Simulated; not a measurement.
# Cs3SiPt: a trial structure relaxed, part 2 of 3

Where does this trial cell of Cs3SiPt go when cell and atoms are let free?

DFT PBE, scalar-relativistic, plane waves, PAW. The steps go on from the part before.

### 3 Rough relaxation on the coarse mesh

Changes to input.yaml since step 2:

```diff
@@ -24 +24,6 @@
   eigenvalues: true
+relax:
+  adjacent_minimum: "off"
+  f_tol: 0.04
+  max_steps: 70
+  cell: { stress_tol: 0.4 }
```

Started as:

```bash
> dft run input.yaml --threads 1 --pin off --max-ram 2560MiB --backend cpu --events-out ev --progress --plain --runs-dir out
```

The program printed:

```text
Warning: RAYON_NUM_THREADS=1 ignored (pool sized by the plan → 1); use --threads N
Engine: dft, aarch64-unknown-linux-gnu
Pseudopotentials: kind: paw
Pseudopotential: Cs, paw, valence charge 9, recommended cutoff 420 eV (normal), Cs.paw
Pseudopotential: Si, paw, valence charge 4, recommended cutoff 420 eV (normal), Si.paw
Pseudopotential: Pt, paw, valence charge 18, recommended cutoff 420 eV (normal), Pt.paw
Functional definition: PBE
  parameter kappa = 0.804
  parameter beta = 0.06672455060314922
  exchange = pbe_x(kappa = kappa, mu = beta*pi^2/3)
  correlation = pbe_c(beta = beta)
Crystal: 5 atoms, lattice volume = 129.106 Å³
Basis set: ecut = 420 eV, 2501 PW (Γ), exchange–correlation on 64×64×96 points (8 copies of the dense FFT grid, shifted against one another)
Bands: 30, of which v1, the nominal top of the filled ones, is band 25 counted from 1 (24 counted from 0)
Symmetry: 24 space group operations
Space group: P6/mmm (ITA 191), of the structure as read, at distance tolerance 5.1e-5 Å
k-points: 21 of 144
Non-local potential: Cs, projectors of the file, l = 0: 3, l = 1: 2, l = 2: 2, l = 3: 2
Non-local potential: Si, projectors of the file, l = 0: 2, l = 1: 2, l = 2: 2
Non-local potential: Pt, projectors of the file, l = 0: 3, l = 1: 2, l = 2: 2, l = 3: 1
PAW form: soft (Blöchl's): semilocal exchange-correlation on the pseudo side does not see the compensation charge
PAW one-centre angular grid: Cs, 194 points (default); XC on 64 Gauss nodes
PAW one-centre angular grid: Si, 110 points (default); XC on 64 Gauss nodes
PAW one-centre angular grid: Pt, 590 points (default); XC on 64 Gauss nodes
Initial density: superposition of atomic densities (neutral atoms: chi_scale 0, normalization atom), corrected by the library's trained network
Initial wavefunctions: pseudopotential atomic-orbital guess
Functional: x = pbe(κ = 0.804, μ = 0.2195149727645171), c = pbe(β = 0.06672455060314922)
SCF iter   1: F=—  HF=-30157.472245 eV  |F-HF|=—  |Δ(HF+E_count)|=         —  Δρ=1.74e-1  dr2=2.50e2  ethr=1.77e-3  ⟨swp⟩=7.8  Hψ=3410  notcnv=0
preconditioner: auto → LDOS  [metal: Δε(μ)=0.011 eV  Ē_g=9.272 eV  σ=0.100 eV  W_gap=0.06  n_scr=22 (ndim 8)  ℏωp=20.2 eV  f_vac=0.230  D(μ)=5.76/eV (n_scr^D=42)  β→1.0]
SCF iter   2: F=—  HF=-30125.907653 eV  |F-HF|=—  |Δ(HF+E_count)|=    3.16e1  Δρ=8.38e-2  dr2=5.25e1  ethr=1.77e-3  ⟨swp⟩=5.7  Hψ=2058  notcnv=0  defer=11
SCF iter   3: F=—  HF=-30121.544571 eV  |F-HF|=—  |Δ(HF+E_count)|=    4.36e0  Δρ=6.48e-2  dr2=1.78e1  ethr=1.77e-3  ⟨swp⟩=9.2  Hψ=2605  notcnv=0  defer=24
SCF iter   4: F=—  HF=-30119.269927 eV  |F-HF|=—  |Δ(HF+E_count)|=    2.27e0  Δρ=2.96e-2  dr2=3.69e0  ethr=1.77e-3  ⟨swp⟩=5.7  Hψ=1967  notcnv=0  defer=16
SCF iter   5: F=—  HF=-30118.932468 eV  |F-HF|=—  |Δ(HF+E_count)|=   3.37e-1  Δρ=8.54e-3  dr2=1.78e-1  ethr=1.77e-3  ⟨swp⟩=4.0  Hψ=1244  notcnv=0  defer=17
SCF iter   6: F=—  HF=-30118.947363 eV  |F-HF|=—  |Δ(HF+E_count)|=   1.49e-2  Δρ=4.23e-3  dr2=2.63e-2  ethr=3.62e-4  ⟨swp⟩=2.9  Hψ=1201  notcnv=0  defer=15
SCF iter   7: F=—  HF=-30118.949753 eV  |F-HF|=—  |Δ(HF+E_count)|=   2.39e-3  Δρ=5.84e-4  dr2=3.78e-4  ethr=5.37e-5  ⟨swp⟩=2.5  Hψ=1090  notcnv=0  defer=14
SCF iter   8: F=—  HF=-30118.950368 eV  |F-HF|=—  |Δ(HF+E_count)|=   6.15e-4  Δρ=1.61e-4  dr2=6.29e-5  ethr=7.71e-7  ⟨swp⟩=2.4  Hψ=1092  notcnv=0  defer=14
SCF iter   9: F=—  HF=-30118.950398 eV  |F-HF|=—  |Δ(HF+E_count)|=   2.99e-5  Δρ=3.50e-5  dr2=2.43e-6  ethr=1.28e-7  ⟨swp⟩=2.0  Hψ=931  notcnv=0  defer=14
SCF iter  10: F=—  HF=-30118.950399 eV  |F-HF|=—  |Δ(HF+E_count)|=   7.00e-7  Δρ=1.11e-5  dr2=3.49e-7  ethr=4.96e-9  ⟨swp⟩=2.5  Hψ=1026  notcnv=0  defer=14
SCF iter  11: F=-30118.950399 eV  HF=-30118.950399 eV  |F-HF|=3.80e-9  |Δ(HF+E_count)|=   1.36e-8  Δρ=2.35e-6  dr2=9.22e-9  ethr=2.04e-10  ⟨swp⟩=16.7  Hψ=4509  notcnv=0
SCF 1 converged in 11 iterations: F = -30118.950399 eV  dr2 = 9.22e-9
relax step   1: F+E_penalty+E_count = -30118.95039901 eV  Δ(F+E_penalty+E_count) = +0.000e0 eV  max|allowed force component| = 5.760e-28 eV/Å  Δτ_max = 0.0000 Å  P = +142.767 GPa  Ω = 129.106 Å³  (11 SCF iters, dr2 threshold 1.00e-7 eV, accepted)
Crystal: 5 atoms, lattice volume = 141.726 Å³
Basis set: ecut = 420 eV, 2711 PW (Γ), exchange–correlation on 64×64×96 points (8 copies of the dense FFT grid, shifted against one another)
Initial density: handed on by an earlier stage of this run
Initial wavefunctions: those handed on with the density
SCF iter   1: F=—  HF=-30133.700612 eV  |F-HF|=—  |Δ(HF+E_count)|=         —  Δρ=1.62e-2  dr2=2.28e0  ethr=3.10e-3  ⟨swp⟩=9.2  Hψ=3130  notcnv=0
preconditioner: auto → LDOS  [metal: Δε(μ)=0.048 eV  Ē_g=9.061 eV  σ=0.100 eV  W_gap=0.27  n_scr=22 (ndim 8)  ℏωp=18.4 eV  f_vac=0.038  D(μ)=3.58/eV (n_scr^D=22)  β→1.0]
SCF iter   2: F=—  HF=-30133.527558 eV  |F-HF|=—  |Δ(HF+E_count)|=   1.73e-1  Δρ=1.08e-2  dr2=7.68e-1  ethr=3.10e-3  ⟨swp⟩=3.0  Hψ=1245  notcnv=0  defer=12
SCF iter   3: F=—  HF=-30133.386886 eV  |F-HF|=—  |Δ(HF+E_count)|=   1.41e-1  Δρ=2.74e-3  dr2=3.27e-2  ethr=1.57e-3  ⟨swp⟩=3.0  Hψ=1148  notcnv=0  defer=12
SCF iter   4: F=—  HF=-30133.383244 eV  |F-HF|=—  |Δ(HF+E_count)|=   3.64e-3  Δρ=5.95e-4  dr2=1.18e-3  ethr=6.67e-5  ⟨swp⟩=1.9  Hψ=819  notcnv=0  defer=12
SCF iter   5: F=—  HF=-30133.383207 eV  |F-HF|=—  |Δ(HF+E_count)|=   3.65e-5  Δρ=2.80e-4  dr2=2.15e-4  ethr=2.40e-6  ⟨swp⟩=2.4  Hψ=981  notcnv=0  defer=12
SCF iter   6: F=—  HF=-30133.383196 eV  |F-HF|=—  |Δ(HF+E_count)|=   1.08e-5  Δρ=9.22e-5  dr2=3.46e-5  ethr=4.38e-7  ⟨swp⟩=2.1  Hψ=820  notcnv=0  defer=12
SCF iter   7: F=—  HF=-30133.383195 eV  |F-HF|=—  |Δ(HF+E_count)|=   1.12e-6  Δρ=1.89e-5  dr2=2.20e-6  ethr=7.05e-8  ⟨swp⟩=2.0  Hψ=854  notcnv=0  defer=12
SCF iter   8: F=-30133.383195 eV  HF=-30133.383195 eV  |F-HF|=2.28e-7  |Δ(HF+E_count)|=   1.48e-8  Δρ=7.80e-6  dr2=2.69e-7  ethr=1.02e-9  ⟨swp⟩=10.2  Hψ=3214  notcnv=0
SCF 2 converged in 8 iterations: F = -30133.383195 eV  dr2 = 2.69e-7
relax step   2: F+E_penalty+E_count = -30133.38319486 eV  Δ(F+E_penalty+E_count) = -1.443e1 eV  max|allowed force component| = 6.738e-30 eV/Å  Δτ_max = 0.0000 Å  P = +97.219 GPa  Ω = 141.726 Å³  energy of the carried Pulay correction = -3.136e-3 eV  (8 SCF iters, dr2 threshold 5.00e-7 eV, accepted)
Crystal: 5 atoms, lattice volume = 154.582 Å³
Basis set: ecut = 420 eV, 3077 PW (Γ), exchange–correlation on 64×64×96 points (8 copies of the dense FFT grid, shifted against one another)
iter 1 solved again at ethr=2.96e-3 eV; its pass at ethr=3.10e-3 eV (dr2=1.45e0 eV) is discarded
SCF iter   1: F=—  HF=-30143.999466 eV  |F-HF|=—  |Δ(HF+E_count)|=         —  Δρ=1.33e-2  dr2=1.45e0  ethr=2.96e-3  ⟨swp⟩=1.0  Hψ=3990  notcnv=0
preconditioner: auto → LDOS  [metal: Δε(μ)=0.011 eV  Ē_g=8.772 eV  σ=0.100 eV  W_gap=0.06  n_scr=22 (ndim 8)  ℏωp=17.7 eV  f_vac=0.074  D(μ)=5.12/eV (n_scr^D=34)  β→1.0]
SCF iter   2: F=—  HF=-30143.803755 eV  |F-HF|=—  |Δ(HF+E_count)|=   1.96e-1  Δρ=5.43e-3  dr2=5.97e-2  ethr=2.96e-3  ⟨swp⟩=3.0  Hψ=988  notcnv=0
SCF iter   3: F=—  HF=-30143.792813 eV  |F-HF|=—  |Δ(HF+E_count)|=   1.09e-2  Δρ=2.24e-3  dr2=8.65e-3  ethr=1.22e-4  ⟨swp⟩=2.1  Hψ=1317  notcnv=0  defer=12
SCF iter   4: F=—  HF=-30143.789937 eV  |F-HF|=—  |Δ(HF+E_count)|=   2.88e-3  Δρ=4.70e-4  dr2=8.46e-4  ethr=1.77e-5  ⟨swp⟩=2.0  Hψ=1104  notcnv=0  defer=12
SCF iter   5: F=—  HF=-30143.789806 eV  |F-HF|=—  |Δ(HF+E_count)|=   1.31e-4  Δρ=1.15e-4  dr2=4.88e-5  ethr=1.73e-6  ⟨swp⟩=2.6  Hψ=1091  notcnv=0  defer=12
SCF iter   6: F=—  HF=-30143.789812 eV  |F-HF|=—  |Δ(HF+E_count)|=   6.47e-6  Δρ=2.92e-5  dr2=3.09e-6  ethr=9.95e-8  ⟨swp⟩=2.0  Hψ=879  notcnv=0  defer=12
SCF iter   7: F=-30143.789813 eV  HF=-30143.789813 eV  |F-HF|=9.16e-9  |Δ(HF+E_count)|=   3.11e-7  Δρ=7.26e-6  dr2=8.85e-8  ethr=1.02e-9  ⟨swp⟩=9.9  Hψ=3237  notcnv=0
SCF 3 converged in 7 iterations: F = -30143.789813 eV  dr2 = 8.85e-8
relax step   3: F+E_penalty+E_count = -30143.78981265 eV  Δ(F+E_penalty+E_count) = -1.041e1 eV  max|allowed force component| = 8.927e-30 eV/Å  Δτ_max = 0.0000 Å  P = +65.377 GPa  Ω = 154.582 Å³  energy of the carried Pulay correction = -6.115e-3 eV  (7 SCF iters, dr2 threshold 5.00e-7 eV, accepted)
[... from here on, the SCF cycles and remarks between the steps are left out ...]
relax step   4: F+E_penalty+E_count = -30151.13640544 eV  Δ(F+E_penalty+E_count) = -7.347e0 eV  max|allowed force component| = 7.165e-30 eV/Å  Δτ_max = 0.0000 Å  P = +43.016 GPa  Ω = 167.542 Å³  energy of the carried Pulay correction = -8.938e-3 eV  (8 SCF iters, dr2 threshold 5.00e-7 eV, accepted)
relax step   5: F+E_penalty+E_count = -30156.34856658 eV  Δ(F+E_penalty+E_count) = -5.212e0 eV  max|allowed force component| = 1.156e-29 eV/Å  Δτ_max = 0.0000 Å  P = +27.649 GPa  Ω = 180.347 Å³  energy of the carried Pulay correction = -1.161e-2 eV  (9 SCF iters, dr2 threshold 5.00e-7 eV, accepted)
relax step   6: F+E_penalty+E_count = -30159.90251276 eV  Δ(F+E_penalty+E_count) = -3.554e0 eV  max|allowed force component| = 5.916e-30 eV/Å  Δτ_max = 0.0000 Å  P = +16.887 GPa  Ω = 191.781 Å³  energy of the carried Pulay correction = -1.400e-2 eV  (8 SCF iters, dr2 threshold 5.00e-7 eV, accepted)
relax step   7: F+E_penalty+E_count = -30162.41784299 eV  Δ(F+E_penalty+E_count) = -2.515e0 eV  max|allowed force component| = 1.515e-29 eV/Å  Δτ_max = 0.0000 Å  P = +8.647 GPa  Ω = 199.411 Å³  energy of the carried Pulay correction = -1.591e-2 eV  (8 SCF iters, dr2 threshold 5.00e-7 eV, accepted)
relax step   8: F+E_penalty+E_count = -30163.90677085 eV  Δ(F+E_penalty+E_count) = -1.489e0 eV  max|allowed force component| = 2.090e-29 eV/Å  Δτ_max = 0.0000 Å  P = +3.686 GPa  Ω = 199.503 Å³  energy of the carried Pulay correction = -1.670e-2 eV  (7 SCF iters, dr2 threshold 5.00e-7 eV, accepted)
relax step   9: F+E_penalty+E_count = -30164.84711068 eV  Δ(F+E_penalty+E_count) = -9.403e-1 eV  max|allowed force component| = 2.731e-30 eV/Å  Δτ_max = 0.0000 Å  P = +1.042 GPa  Ω = 194.520 Å³  energy of the carried Pulay correction = -1.660e-2 eV  (7 SCF iters, dr2 threshold 5.00e-7 eV, accepted)
relax step  10: F+E_penalty+E_count = -30165.61805109 eV  Δ(F+E_penalty+E_count) = -7.709e-1 eV  max|allowed force component| = 8.415e-31 eV/Å  Δτ_max = 0.0000 Å  P = -0.444 GPa  Ω = 186.682 Å³  energy of the carried Pulay correction = -1.595e-2 eV  (7 SCF iters, dr2 threshold 5.00e-7 eV, accepted)
relax step  11: F+E_penalty+E_count = -30166.31134271 eV  Δ(F+E_penalty+E_count) = -6.933e-1 eV  max|allowed force component| = 6.705e-30 eV/Å  Δτ_max = 0.0000 Å  P = -0.913 GPa  Ω = 177.166 Å³  energy of the carried Pulay correction = -1.489e-2 eV  (7 SCF iters, dr2 threshold 5.00e-7 eV, accepted)
relax step  12: F+E_penalty+E_count = -30166.79830247 eV  Δ(F+E_penalty+E_count) = -4.870e-1 eV  max|allowed force component| = 1.946e-29 eV/Å  Δτ_max = 0.0000 Å  P = +0.286 GPa  Ω = 167.028 Å³  energy of the carried Pulay correction = -1.359e-2 eV  (7 SCF iters, dr2 threshold 5.00e-7 eV, accepted)
relax step  13: F+E_penalty+E_count = -30166.81582092 eV  Δ(F+E_penalty+E_count) = -1.752e-2 eV  max|allowed force component| = 6.575e-30 eV/Å  Δτ_max = 0.0000 Å  P = +2.227 GPa  Ω = 159.514 Å³  energy of the carried Pulay correction = -1.258e-2 eV  (7 SCF iters, dr2 threshold 5.00e-7 eV, accepted)
relax step  14: F+E_penalty+E_count = -30166.87042287 eV  Δ(F+E_penalty+E_count) = -5.460e-2 eV  max|allowed force component| = 7.412e-30 eV/Å  Δτ_max = 0.0000 Å  P = -0.286 GPa  Ω = 164.771 Å³  energy of the carried Pulay correction = -1.348e-2 eV  (6 SCF iters, dr2 threshold 5.00e-7 eV, accepted)
relax step  15: F+E_penalty+E_count = -30166.87149237 eV  Δ(F+E_penalty+E_count) = -1.070e-3 eV  max|allowed force component| = 6.942e-30 eV/Å  Δτ_max = 0.0000 Å  P = +0.007 GPa  Ω = 164.522 Å³  energy of the carried Pulay correction = -1.340e-2 eV  (5 SCF iters, dr2 threshold 5.00e-7 eV, accepted)
relax step  16: F+E_penalty+E_count = -30168.68853316 eV  Δ(F+E_penalty+E_count) = -1.817e0 eV  max|allowed force component| = 6.863e-30 eV/Å  Δτ_max = 0.0000 Å  P = +9.907 GPa  Ω = 164.522 Å³  stress off target by 1.48e1 GPa  SCF on the basis re-selected at this cell (its energy is not comparable with the rows above)  (8 SCF iters)
relax step  17: F+E_penalty+E_count = -30169.58399400 eV  Δ(F+E_penalty+E_count) = -8.955e-1 eV  max|allowed force component| = 1.057e-29 eV/Å  Δτ_max = 0.0000 Å  P = +6.366 GPa  Ω = 175.740 Å³  energy of the carried Pulay correction = -9.287e-4 eV  (7 SCF iters, dr2 threshold 5.00e-7 eV, accepted)
relax step  18: F+E_penalty+E_count = -30170.16138404 eV  Δ(F+E_penalty+E_count) = -5.774e-1 eV  max|allowed force component| = 9.493e-30 eV/Å  Δτ_max = 0.0000 Å  P = +4.085 GPa  Ω = 187.059 Å³  energy of the carried Pulay correction = -2.499e-3 eV  (7 SCF iters, dr2 threshold 5.00e-7 eV, accepted)
relax step  19: F+E_penalty+E_count = -30170.53128374 eV  Δ(F+E_penalty+E_count) = -3.699e-1 eV  max|allowed force component| = 7.573e-30 eV/Å  Δτ_max = 0.0000 Å  P = +2.444 GPa  Ω = 198.924 Å³  energy of the carried Pulay correction = -4.128e-3 eV  (7 SCF iters, dr2 threshold 5.00e-7 eV, accepted)
relax step  20: F+E_penalty+E_count = -30170.74717185 eV  Δ(F+E_penalty+E_count) = -2.159e-1 eV  max|allowed force component| = 8.309e-30 eV/Å  Δτ_max = 0.0000 Å  P = +1.162 GPa  Ω = 211.676 Å³  energy of the carried Pulay correction = -5.698e-3 eV  (7 SCF iters, dr2 threshold 5.00e-7 eV, accepted)
relax step  21: F+E_penalty+E_count = -30170.82844121 eV  Δ(F+E_penalty+E_count) = -8.127e-2 eV  max|allowed force component| = 5.351e-30 eV/Å  Δτ_max = 0.0000 Å  P = +0.122 GPa  Ω = 224.794 Å³  energy of the carried Pulay correction = -7.140e-3 eV  (7 SCF iters, dr2 threshold 5.00e-7 eV, accepted)
relax step  22: F+E_penalty+E_count = -30170.89476167 eV  Δ(F+E_penalty+E_count) = -6.632e-2 eV  max|allowed force component| = 5.131e-30 eV/Å  Δτ_max = 0.0000 Å  P = +0.589 GPa  Ω = 224.794 Å³  stress off target by 9.06e-1 GPa  SCF on the basis re-selected at this cell (its energy is not comparable with the rows above)  (7 SCF iters)
relax step  23: F+E_penalty+E_count = -30170.92905724 eV  Δ(F+E_penalty+E_count) = -3.430e-2 eV  max|allowed force component| = 7.363e-30 eV/Å  Δτ_max = 0.0000 Å  P = +0.284 GPa  Ω = 232.895 Å³  energy of the carried Pulay correction = -3.856e-4 eV  (7 SCF iters, dr2 threshold 5.00e-7 eV, accepted)
relax step  24: F+E_penalty+E_count = -30170.93770678 eV  Δ(F+E_penalty+E_count) = -8.650e-3 eV  max|allowed force component| = 7.295e-30 eV/Å  Δτ_max = 0.0000 Å  P = +0.036 GPa  Ω = 239.489 Å³  energy of the carried Pulay correction = -8.362e-4 eV  (9 SCF iters, accepted)
iter 1 solved again at ethr=2.31e-6 eV; its pass at ethr=3.10e-3 eV (dr2=1.13e-3 eV) is discarded
SCF iter   1: F=—  HF=-30170.938246 eV  |F-HF|=—  |Δ(HF+E_count)|=         —  Δρ=4.81e-5  dr2=5.53e-7  ethr=2.31e-6  ⟨swp⟩=3.1  Hψ=4609  notcnv=0
eigensolver tolerance schedule: the retry pair's looser diagonalisation over-reported the residual by 2049.76 of it (diagonalisation noise at an unbounded share of the residual, at the tolerance the schedule requests for it); recorded, not acted on — ethr = c·dr2/N_el stays at c = 1.0e-1
preconditioner: auto → Kerker (q_TF=auto, 2.094 Å⁻¹)  [metal: Δε(μ)=0.035 eV  Ē_g=8.008 eV  σ=0.100 eV  W_gap=0.20  n_scr=32 (ndim 8)  ℏωp=14.2 eV  f_vac=0.000  D(μ)=4.98/eV (n_scr^D=32)]
SCF iter   2: F=—  HF=-30170.938322 eV  |F-HF|=—  |Δ(HF+E_count)|=   7.60e-5  Δρ=2.42e-5  dr2=1.32e-7  ethr=1.13e-9  ⟨swp⟩=2.8  Hψ=1245  notcnv=0
SCF iter   3: F=—  HF=-30170.938344 eV  |F-HF|=—  |Δ(HF+E_count)|=   2.11e-5  Δρ=3.11e-6  dr2=3.06e-8  ethr=2.70e-10  ⟨swp⟩=2.0  Hψ=1150  notcnv=0
SCF iter   4: F=-30170.938344 eV  HF=-30170.938344 eV  |F-HF|=2.12e-8  |Δ(HF+E_count)|=   1.27e-7  Δρ=9.82e-7  dr2=6.61e-10  ethr=6.53e-12  ⟨swp⟩=5.6  Hψ=2911  notcnv=0
SCF 25 converged in 4 iterations: F = -30170.938344 eV  dr2 = 6.61e-10
relax step  25: F+E_penalty+E_count = -30170.93834372 eV  Δ(F+E_penalty+E_count) = -6.369e-4 eV  max|allowed force component| = 7.783e-30 eV/Å  Δτ_max = 0.0000 Å  P = +0.031 GPa  Ω = 239.489 Å³  stress off target by 5.69e-2 GPa  SCF on the basis re-selected at this cell (its energy is not comparable with the rows above)  (4 SCF iters)
basis re-selected at this cell: Δ(F+E_penalty+E_count) = -6.369e-4 eV, ΔP = -0.005 GPa vs the last step (what re-selecting the basis moved, of the pressure what is left beyond the Pulay correction that the steps carried, after the strain that the cell walked since its last selection, with what the two solves' SCF thresholds leave and, on support functions, any second-order correction that the steps lacked; it is no measure of the basis error at this ecutwfc). This SCF's stress stands 5.69e-2 GPa from its target on what of the cell is left free (relax.cell.stress_tol is 4.00e-1 GPa) and its largest allowed force component is 7.78e-30 eV/Å (relax.f_tol is 4.00e-2 eV/Å): within both
SCF converged after 4 iterations
Free energy (F): -30170.938344 eV
Harris-Foulkes:  -30170.938344 eV  (|F-HF|=2.12e-8)
Internal energy: -30170.913445 eV  (E = F + TS)
E sigma→0 (E₀):  -30170.925895 eV
Entropy (-TS):   -0.024898 eV (-4.980 meV/atom)
Fermi energy:    5.957142 eV
--- Per-component energies (eV) ---
  E_band       = -593.600669
  E_kinetic    = 1102.854062
  E_local      = -4659.126274  (includes V_loc(G=0)·N_el)
  E_nonlocal   = 315.686639
  E_hartree    = 1863.767803
  E_xc         = -838.121722
  E_vxc        = -726.396447  (∫ρ·V_xc dr)
  E_paw        = -25166.922433  (= ΣΔE_a)
  E_vpaw       = -354.154381  (= ΣTr[D̂ρ^β])
  E_aug_tail   = 0.000194  (compensation charges beyond the density's cutoff)
  E_ewald      = -2789.051714
  E_smearing   = -0.024898  (= −TS)
  E_closure    = 0.000000  (closes the sum)
  Σ components = -30170.938344   (vs F -30170.938344, Δ=0.00e0)
--- Forces (eV/Å), atoms counted from 1 ---
  atom   1  Cs     0.00000000    -0.00000000     0.00000000
  atom   2  Cs    -0.00000000    -0.00000000     0.00000000
  atom   3  Cs     0.00000000     0.00000000     0.00000000
  atom   4  Si    -0.00000000    -0.00000000     0.00000000
  atom   5  Pt     0.00000000     0.00000000     0.00000000
  max |Σ_I F_I| component: 6.27e-30 eV/Å
--- Stress (GPa, compression-positive) ---
        0.056940       0.000000       0.000000
        0.000000       0.056940       0.000000
        0.000000       0.000000      -0.020252
  P = ⅓ Tr σ = 0.0312 GPa (0.312 kbar)
--- Band table (eV; the first three rows and the last of 21) ---
  k-point 0: bands = ["-91.8022", "-46.4151", "-45.8319", "-45.8319", "-17.8231", "-17.6236", "-17.6236", "-5.7177", "-4.8633", "-4.8633", "-4.5079", "-4.2696", "-4.2696", "-3.9665", "-3.9665", "-3.9096", "-2.3494", "3.1199", "3.2863", "3.2863", "3.8815", "3.8815", "4.9456", "5.3208", "5.3208", "5.9397", "6.7805", "7.1639", "7.1639", "8.1289"]
  k-point 1: bands = ["-91.8021", "-46.4162", "-45.8319", "-45.8319", "-17.8126", "-17.6143", "-17.6143", "-5.6882", "-4.8380", "-4.8380", "-4.7131", "-4.4311", "-4.4311", "-3.9532", "-3.9532", "-3.8959", "-1.7464", "2.7681", "2.8346", "2.8346", "3.6103", "3.9175", "3.9175", "5.5240", "6.1357", "6.1357", "6.3346", "7.2233", "7.6995", "7.6995"]
  k-point 2: bands = ["-91.8020", "-46.4174", "-45.8319", "-45.8319", "-17.8021", "-17.6049", "-17.6049", "-5.6582", "-4.9014", "-4.8124", "-4.8124", "-4.5838", "-4.5838", "-3.9399", "-3.9399", "-3.8821", "-0.4397", "0.6895", "2.5265", "2.5265", "3.4431", "3.9518", "3.9518", "5.6349", "6.1303", "6.7362", "6.7362", "7.6517", "8.0910", "8.0910"]
  k-point 20: bands = ["-91.8020", "-46.4174", "-45.8319", "-45.8319", "-17.7054", "-17.7054", "-17.6053", "-5.0512", "-5.0512", "-4.7458", "-4.7458", "-4.5875", "-4.5766", "-4.2486", "-4.1861", "-4.1861", "-0.4798", "0.7340", "2.5854", "2.5854", "3.9338", "4.0737", "4.0737", "6.4069", "6.4069", "7.3065", "7.3065", "7.3400", "7.3400", "7.7252"]
--- Relaxed structure (22 steps of the walk, 22 accepted, 3 SCFs on fresh bases) ---
  F+E_penalty+E_count = -30170.93834372 eV   max|allowed force component| = 7.783e-30 eV/Å   (the final SCF, on the basis selected at the relaxed cell)
  cell:  # Å, volume = 239.4892 Å³
    - [7.755212123250191, -4.887579053493006e-9, -1.1636164508696702e-34]
    - [-3.8776060573923283, 6.71621071291551, 8.337385764386997e-35]
    - [2.527117171591969e-33, 1.8050836939942652e-34, 4.5979897614476]
  atoms:
    - { symbol: Cs, position: [0.49999999999999994, -1.3438259963363866e-35, 0.5] }
    - { symbol: Cs, position: [-2.7755575615628914e-17, 0.49999999999999994, 0.5] }
    - { symbol: Cs, position: [0.5, 0.5, 0.5] }
    - { symbol: Si, position: [-3.4320928491016214e-34, 3.283373954638211e-36, 1.243947057241705e-35] }
    - { symbol: Pt, position: [2.8365414698714456e-34, 3.8793994942783665e-35, 0.5] }
```

Wall time 2.5 min (1 thread of Arm Neoverse V2, shared host); peak memory 0.51 GiB.

Relaxation path:

```csv
step,energy from step 1 (eV/cell),largest force component (eV/Å),pressure (GPa),volume (Å³)
1,0.0000,0.0000,142.77,129.11
2,-14.4328,0.0000,97.22,141.73
3,-24.8394,0.0000,65.38,154.58
4,-32.1860,0.0000,43.02,167.54
5,-37.3982,0.0000,27.65,180.35
6,-40.9521,0.0000,16.89,191.78
7,-43.4674,0.0000,8.65,199.41
8,-44.9564,0.0000,3.69,199.50
9,-45.8967,0.0000,1.04,194.52
10,-46.6677,0.0000,-0.44,186.68
11,-47.3609,0.0000,-0.91,177.17
12,-47.8479,0.0000,0.29,167.03
13,-47.8654,0.0000,2.23,159.51
14,-47.9200,0.0000,-0.29,164.77
15,-47.9211,0.0000,0.01,164.52
16,-49.7381,0.0000,9.91,164.52
17,-50.6336,0.0000,6.37,175.74
18,-51.2110,0.0000,4.09,187.06
19,-51.5809,0.0000,2.44,198.92
20,-51.7968,0.0000,1.16,211.68
21,-51.8780,0.0000,0.12,224.79
22,-51.9444,0.0000,0.59,224.79
23,-51.9787,0.0000,0.28,232.89
24,-51.9873,0.0000,0.04,239.49
25,-51.9879,0.0000,0.03,239.49
```

Step 1 is the start. Steps 16, 22, 25 each repeat the geometry before them on a plane-wave basis chosen anew, so the energy can jump there without any move.

|  | before | after | change |
| --- | --- | --- | --- |
| a (Å) | 4.580 | 7.755 | +69.3 % |
| b (Å) | 4.580 | 7.755 | +69.3 % |
| c (Å) | 7.106 | 4.598 | -35.3 % |
| volume (Å³/atom) | 25.82 | 47.90 | +85.5 % |
| shortest distance (Å) | 2.290 | 2.299 | +0.4 % |
| space group (0.01 Å) | P6/mmm | P6/mmm | same |

Forces and stress were held to the start's 24 operations: a distortion of lower symmetry was not tested.

(Part 2 of 3 ends here.)
